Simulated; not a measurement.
# KSrBr3: response at fixed volumes

Aim: for KSrBr3, find the volume at zero pressure and see how it responds at chosen volumes.

Computed with an electronic-structure code (DFT LDA, scalar-relativistic, plane waves, PAW, unless a step's input says otherwise).

**1. The structure to begin with**

Symmetry: Pm-3m, No. 221, cubic system. Conventional cell: a = 6.280 Å, b = 6.280 Å, c = 6.280 Å, α = 90.00°, β = 90.00°, γ = 90.00°. K (site symmetry m-3m) is surrounded by 12 Br at 4.44 Å. Sr (site symmetry m-3m) has 6 Br at 3.14 Å as nearest neighbours. Br (site symmetry 4/mmm) has 2 Sr at 3.14 Å and 4 K at 4.44 Å as nearest neighbours.

Coordinates:

```xyz
5
Lattice="6.2800 0.0000 0.0000 0.0000 6.2800 0.0000 0.0000 0.0000 6.2800" Properties=species:S:1:pos:R:3 pbc="T T T"
K     0.0000    0.0000    0.0000
Sr    3.1400    3.1400    3.1400
Br    3.1400    3.1400    0.0000
Br    3.1400    0.0000    3.1400
Br    0.0000    3.1400    3.1400
```

The cell was made up by rule, so the compound may not exist in this form.

This is a trial structure, the perovskite prototype, and another one may lie lower.

**2. Coarse point 1 of the search for the rest volume**

input.yaml

```yaml
crystal:
  lattice:
    - [6.28, 0.0, 0.0]
    - [0.0, 6.28, 0.0]
    - [0.0, 0.0, 6.28]
  atoms:
    - { symbol: K, position: [0.0, 0.0, 0.0] }
    - { symbol: Sr, position: [0.5, 0.5, 0.5] }
    - { symbol: Br, position: [0.5, 0.5, 0.0] }
    - { symbol: Br, position: [0.5, 0.0, 0.5] }
    - { symbol: Br, position: [0.0, 0.5, 0.5] }
basis:
  ecutwfc: 420
kpoints:
  mp_grid: { grid: [4, 4, 4] }
hamiltonian:
  xc: lda
scf:
  occupations: { method: gaussian, width: 0.05 }
output:
  forces: true
  stress: true
  eigenvalues: true
```

The run is started by

```
> dft run input.yaml --threads 1 --pin off --max-ram 1228MiB --backend cpu --events-out ev --progress --plain --runs-dir out
```

Log, cut to the lines that bear on the results:

```text
[...]
SCF converged after 6 iterations
Free energy (F): -13030.721206 eV
[...]
E sigma→0 (E₀):  -13030.721206 eV
Fermi energy:    1.305238 eV
[...]
--- Forces (eV/Å), atoms counted from 1 ---
  atom   1  K     -0.00000000    -0.00000000    -0.00000000
  atom   2  Sr     0.00000000    -0.00000000     0.00000000
  atom   3  Br     0.00000000     0.00000000     0.00000000
  atom   4  Br     0.00000000     0.00000000     0.00000000
  atom   5  Br    -0.00000000     0.00000000     0.00000000
[...]
--- Stress (GPa, compression-positive) ---
       -3.094487       0.000000       0.000000
       -0.000000      -3.094487      -0.000000
        0.000000      -0.000000      -3.094487
  P = ⅓ Tr σ = -3.0945 GPa (-30.945 kbar)
--- Band table (eV; the first three rows and the last of 10) ---
  k-point 0: bands = ["-33.8116", "-29.6255", "-15.8355", "-15.8355", "-15.8355", "-13.2528", "-13.2528", "-13.2528", "-12.9094", "-12.7789", "-12.7789", "-1.4633", "-1.4633", "-1.4633", "-0.6495", "-0.6495", "-0.6495", "-0.5604", "-0.5604", "-0.5604", "2.9149", "4.6957", "4.6957", "4.6957"]
[...]
```

It took 7.4 s on 1 thread of an Arm CPU, shared host; peak memory 0.39 GiB.

**3. Coarse point 2 of the search for the rest volume**

input.yaml: that of step 2 with these lines changed.

```diff
@@ -2,5 +2,5 @@
   lattice:
-    - [6.28, 0.0, 0.0]
-    - [0.0, 6.28, 0.0]
-    - [0.0, 0.0, 6.28]
+    - [6.2255476126, 0.0, 0.0]
+    - [0.0, 6.2255476126, 0.0]
+    - [0.0, 0.0, 6.2255476126]
   atoms:
```

The run is started by

```
> dft run input.yaml --threads 1 --pin off --max-ram 1228MiB --backend cpu --events-out ev --progress --plain --runs-dir out
```

Log, cut to the lines that bear on the results:

```text
[...]
SCF converged after 6 iterations
Free energy (F): -13030.841818 eV
[...]
E sigma→0 (E₀):  -13030.841818 eV
Fermi energy:    1.460342 eV
[...]
--- Forces (eV/Å), atoms counted from 1 ---
  atom   1  K     -0.00000000     0.00000000     0.00000000
  atom   2  Sr     0.00000000     0.00000000    -0.00000000
  atom   3  Br     0.00000000    -0.00000000     0.00000000
  atom   4  Br    -0.00000000    -0.00000000    -0.00000000
  atom   5  Br     0.00000000    -0.00000000     0.00000000
[...]
--- Stress (GPa, compression-positive) ---
       -2.950759       0.000000       0.000000
        0.000000      -2.950759       0.000000
        0.000000       0.000000      -2.950759
  P = ⅓ Tr σ = -2.9508 GPa (-29.508 kbar)
--- Band table (eV; the first three rows and the last of 10) ---
  k-point 0: bands = ["-33.5641", "-29.4294", "-15.6020", "-15.6020", "-15.6020", "-13.0577", "-13.0577", "-13.0577", "-12.8035", "-12.6634", "-12.6634", "-1.3487", "-1.3487", "-1.3487", "-0.5277", "-0.5277", "-0.5277", "-0.4241", "-0.4241", "-0.4241", "3.0860", "4.8459", "4.8459", "4.8459"]
[...]
```

Run time: 7.1 s. Hardware: 1 thread of an Arm CPU, shared host; peak memory 0.38 GiB.

**4. Seeking zero pressure, try 3**

input.yaml: that of step 3 with these lines changed.

```diff
@@ -2,5 +2,5 @@
   lattice:
-    - [6.2255476126, 0.0, 0.0]
-    - [0.0, 6.2255476126, 0.0]
-    - [0.0, 0.0, 6.2255476126]
+    - [5.7792864564, 0.0, 0.0]
+    - [0.0, 5.7792864564, 0.0]
+    - [0.0, 0.0, 5.7792864564]
   atoms:
```

The run is started by

```
> dft run input.yaml --threads 1 --pin off --max-ram 1228MiB --backend cpu --events-out ev --progress --plain --runs-dir out
```

Log, cut to the lines that bear on the results:

```text
[...]
SCF converged after 6 iterations
Free energy (F): -13031.404195 eV
[...]
E sigma→0 (E₀):  -13031.404195 eV
Fermi energy:    2.992858 eV
[...]
--- Forces (eV/Å), atoms counted from 1 ---
  atom   1  K     -0.00000000    -0.00000000    -0.00000000
  atom   2  Sr    -0.00000000     0.00000000     0.00000000
  atom   3  Br     0.00000000    -0.00000000    -0.00000000
  atom   4  Br    -0.00000000    -0.00000000    -0.00000000
  atom   5  Br     0.00000000     0.00000000    -0.00000000
[...]
--- Stress (GPa, compression-positive) ---
       -0.110920       0.000000       0.000000
        0.000000      -0.110920       0.000000
        0.000000       0.000000      -0.110920
  P = ⅓ Tr σ = -0.1109 GPa (-1.109 kbar)
--- Band table (eV; the first three rows and the last of 10) ---
  k-point 0: bands = ["-31.3048", "-27.5958", "-13.5124", "-13.5124", "-13.5124", "-11.7473", "-11.5043", "-11.5043", "-11.2356", "-11.2356", "-11.2356", "-0.1677", "-0.1677", "-0.1677", "0.6932", "0.6932", "0.6932", "1.0019", "1.0019", "1.0019", "4.7450", "6.2167", "6.2167", "6.2167"]
[...]
```

Wall time 5.8 s (1 thread of an Arm CPU, shared host); peak memory 0.35 GiB.

Symmetry fixes shape and atoms, so only the volume is sought, on a coarse mesh:

```csv
try,volume (Å³/atom),pressure (GPa)
1,49.535,-3.09
2,48.257,-2.95
3,38.606,-0.11
```

**5. Single point at 1.000 V0**

input.yaml: that of step 4 with these lines changed.

```diff
@@ -2,5 +2,5 @@
   lattice:
-    - [5.7792864564, 0.0, 0.0]
-    - [0.0, 5.7792864564, 0.0]
-    - [0.0, 0.0, 5.7792864564]
+    - [5.7793, 0.0, 0.0]
+    - [0.0, 5.7793, 0.0]
+    - [0.0, 0.0, 5.7793]
   atoms:
@@ -18,3 +18,3 @@
 scf:
-  occupations: { method: gaussian, width: 0.05 }
+  occupations: { method: gaussian, width: 0.02 }
 output:
```

The run is started by

```
> dft run input.yaml --threads 1 --pin off --max-ram 1228MiB --backend cpu --events-out ev --progress --plain --runs-dir out
```

Log, cut to the lines that bear on the results:

```text
Warning: RAYON_NUM_THREADS=1 ignored (pool sized by the plan → 1); use --threads N
[...]
Pseudopotentials: kind: paw
Pseudopotential: K, paw, valence charge 9, recommended cutoff 420 eV (normal), K.paw
Pseudopotential: Sr, paw, valence charge 10, recommended cutoff 420 eV (normal), Sr.paw
Pseudopotential: Br, paw, valence charge 7, recommended cutoff 420 eV (normal), Br.paw
Functional definition: SPW92
[...]
Crystal: 5 atoms, lattice volume = 193.030 Å³
Basis set: ecut = 420 eV, 3791 PW (Γ)
Bands: 25, of which v1, the nominal top of the filled ones, is band 20 counted from 1 (19 counted from 0)
Symmetry: 48 space group operations
Space group: Pm-3m (ITA 221), of the structure as read, at distance tolerance 5.8e-5 Å
k-points: 10 of 64
[...]
SCF iter   1: F=—  HF=-13031.406538 eV  |F-HF|=—  |Δ(HF+E_count)|=         —  Δρ=3.97e-3  dr2=1.59e-2  ethr=1.77e-3  ⟨swp⟩=11.4  Hψ=1675  notcnv=0
[...]
SCF iter   6: F=-13031.404194 eV  HF=-13031.404194 eV  |F-HF|=3.46e-9  |Δ(HF+E_count)|=   4.14e-7  Δρ=4.82e-6  dr2=7.73e-8  ethr=2.50e-10  ⟨swp⟩=8.0  Hψ=1272  notcnv=0
[...]
SCF converged after 6 iterations
Free energy (F): -13031.404194 eV
[...]
E sigma→0 (E₀):  -13031.404194 eV
Fermi energy:    2.992481 eV
[...]
--- Forces (eV/Å), atoms counted from 1 ---
  atom   1  K     -0.00000000    -0.00000000    -0.00000000
  atom   2  Sr     0.00000000    -0.00000000     0.00000000
  atom   3  Br    -0.00000000    -0.00000000     0.00000000
  atom   4  Br     0.00000000    -0.00000000     0.00000000
  atom   5  Br     0.00000000     0.00000000    -0.00000000
[...]
--- Stress (GPa, compression-positive) ---
       -0.111074       0.000000       0.000000
        0.000000      -0.111074      -0.000000
        0.000000      -0.000000      -0.111074
  P = ⅓ Tr σ = -0.1111 GPa (-1.111 kbar)
--- Band table (eV; the first three rows and the last of 10) ---
[... band rows left out ...]
[...]
```

It took 6 s on 1 thread of an Arm CPU, shared host; peak memory 0.35 GiB.

**6. Elastic constants at 1.000 V0**

input.yaml: that of step 5 with these lines changed.

```diff
@@ -18,3 +18,3 @@
 scf:
-  occupations: { method: gaussian, width: 0.02 }
+  occupations: { method: fixed }
 output:
@@ -23 +23,4 @@
   eigenvalues: true
+elastic:
+  mode: relaxed_ion
+  stencil: two_point
```

The run is started by

```
> dft run input.yaml --threads 1 --pin off --max-ram 1228MiB --backend cpu --events-out ev --progress --plain --runs-dir out
```

Log, cut to the lines that bear on the results:

```text
Warning: RAYON_NUM_THREADS=1 ignored (pool sized by the plan → 1); use --threads N
[...]
[... 5 set-up lines as earlier in the session ...]
[...]
Crystal: 5 atoms, lattice volume = 193.030 Å³
Basis set: ecut = 420 eV, 3791 PW (Γ)
Bands: 25, of which v1, the nominal top of the filled ones, is band 20 counted from 1 (19 counted from 0)
[... 2 set-up lines as earlier in the session ...]
k-points: 10 of 64
[...]
SCF iter   1: F=—  HF=-13031.407134 eV  |F-HF|=—  |Δ(HF+E_count)|=         —  Δρ=3.99e-3  dr2=1.64e-2  ethr=1.77e-3  ⟨swp⟩=6.0  Hψ=1219  notcnv=0  defer=22
[...]
  moduli (Voigt/Reuss/Hill, GPa): K = 21.52/21.52/21.52   G = 11.78/4.62/8.20   E = 21.83   ν = 0.331
  mechanically stable: yes (min eigenvalue of sym C = 2.99 GPa)
  strain η (Voigt 11):  stress-route row diagonal C_11 = 54.82 GPa, energy-path curvature d²(F+E_count+ΔE)/dδ²/Ω₀ = 54.81 GPa
         δ    σ_11 (GPa)             F (eV)   n_scf  n_hpsi   n_pw
    -2.000e-3       0.0001      -13031.4043249       9    9242   3840   relax 0 steps, max|allowed force component| 5.21e-30 eV/Å
     2.000e-3       0.2194      -13031.4038018       5    6708   3840   relax 0 steps, max|allowed force component| 2.84e-30 eV/Å
  strain η (Voigt 23):  stress-route row diagonal C_44 = 2.99 GPa, energy-path curvature d²(F+E_count+ΔE)/dδ²/Ω₀ = 2.91 GPa
         δ    σ_23 (GPa)             F (eV)   n_scf  n_hpsi   n_pw
    -2.000e-3      -0.0060      -13031.4041847       7    9067   3840   relax 0 steps, max|allowed force component| 2.37e-30 eV/Å
     2.000e-3       0.0060      -13031.4041847       4    6710   3840   relax 0 steps, max|allowed force component| 1.42e-30 eV/Å
```

Wall time 47 s (1 thread of an Arm CPU, shared host); peak memory 0.41 GiB.

Derived from the tensor and the density, 3.152 g/cm³, with v_l = √((B+4G/3)/ρ), v_t = √(G/ρ), v_m = [(2/v_t³+1/v_l³)/3]^(−1/3) and Θ = (ħ/k_B)·v_m·(6π²n/V)^(1/3):

| quantity | value |
| --- | --- |
| bulk modulus B | 21.5 GPa |
| shear modulus G | 8.2 GPa |
| B/G | 2.62 |
| universal anisotropy index | 7.76 |
| sound speeds v_l, v_t | 3209, 1613 m/s |
| Debye temperature Θ | 159 K |

Young's modulus by Cartesian direction:

```csv
direction,E (GPa)
"(1, 0, 0)",54
"(0, 1, 0)",54
"(0, 0, 1)",54
"(1, 1, 0)",11
"(1, 0, 1)",11
"(0, 1, 1)",11
"(1, 1, 1)",9
```

**7. Summary of results**

```
                                            quantity                      value
reference volume V0, last point of the coarse search  38.61 Å³/atom at -0.1 GPa
                           pressure, gap at 1.000 V0          -0.1 GPa, 3.51 eV
                         C11, C12, C44 (relaxed-ion)               55, 5, 3 GPa
                        B, G, E (Hill) (relaxed-ion)              22, 8, 22 GPa
                         Poisson ratio (relaxed-ion)                       0.33
                                   Debye temperature                      159 K
```

In words: The tensor is positive definite (least eigenvalue 3 GPa), so the crystal resists every homogeneous strain. B/G = 2.62 lies over 1.75, which by Pugh's rule of thumb suggests ductile behaviour (a rule drawn from metals; insulators like this are brittle in practice); Young's modulus ranges from about 9 to 54 GPa with direction.

These are semilocal Kohn-Sham gaps, which aren't the measured quantity. Such gaps usually fall short of the measured ones.
